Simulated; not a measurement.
**A two-dimensional sheet of Te₂Pd of the 1T type: a line through a two-coordinate scan**

Program: an electronic-structure code. Level of theory: DFT PBE+D3(BJ), scalar-relativistic, plane waves, PAW. These are calculated values, not measurements.

## Step 1: The system as given

The structure is trigonal, space group P-3m1 (No. 164). The conventional cell has a = 3.862 Å, b = 3.862 Å, c = 32.000 Å, α = 90.00°, β = 90.00°, γ = 120.00°. Pd (site symmetry -3m) is surrounded by 6 Te at 2.65 Å. Te (site symmetry 3m) is surrounded by 3 Pd at 2.65 Å.

As a file:

```cif
data_structure
_symmetry_space_group_name_H-M 'P-3m1'
_symmetry_Int_Tables_number 164
_cell_length_a 3.8620
_cell_length_b 3.8620
_cell_length_c 32.0000
_cell_angle_alpha 90.000
_cell_angle_beta 90.000
_cell_angle_gamma 120.000
_cell_volume 413.34
loop_
_atom_site_label
_atom_site_type_symbol
_atom_site_symmetry_multiplicity
_atom_site_Wyckoff_symbol
_atom_site_fract_x
_atom_site_fract_y
_atom_site_fract_z
_atom_site_occupancy
Pd1 Pd 1 b 0.00000 0.00000 0.50000 1
Te1 Te 2 d 0.33333 0.66667 0.54461 1
```


## Step 2: Plan of the line

Atoms count from 1 in the order of the input.

The lattice constant and the thickness of a sheet are varied, nothing relaxed.

First coordinate, lattice constant a of the sheet (both vectors scaled alike): 7 values from 3.809 to 4.127 Å. Second coordinate, thickness: height of Te2 above Te3, all heights scaled alike: 7 values from 2.661 to 2.953 Å.

Nothing else is relaxed. Points are written as (first, second).

## Step 3: Point (3.862 Å, 2.855 Å)

Along c the cell is not periodic, so the sheet has no images above or below.

Input file input.yaml:

```yaml
crystal:
  lattice:
    - [3.862, 0.0, 0.0]
    - [-1.931, 3.3445901094, 0.0]
    - [0.0, 0.0, 32.0]
  atoms:
    - { symbol: Pd, position: [0.0, 0.0, 0.5] }
    - { symbol: Te, position: [0.3333333333, 0.6666666667, 0.544609375] }
    - { symbol: Te, position: [0.6666666667, 0.3333333333, 0.455390625] }
  periodic: [true, true, false]
basis:
  ecutwfc: 420
kpoints:
  mp_grid: { grid: [12, 12, 1] }
hamiltonian:
  xc: pbe
  dispersion: d3bj
scf:
  occupations: { method: gaussian, width: 0.01 }
output:
  forces: true
  stress: true
  eigenvalues: true
```

The run is started by

```
dft run input.yaml --threads 1 --pin off --max-ram 3072MiB --backend cpu --events-out ev --progress --plain --runs-dir out
```

**Question.** How long does this run take on 1 thread of Intel Xeon Platinum 8488C (Sapphire Rapids), shared host, and how much memory does it need?

About 19 s, with a peak of 0.64 GiB.
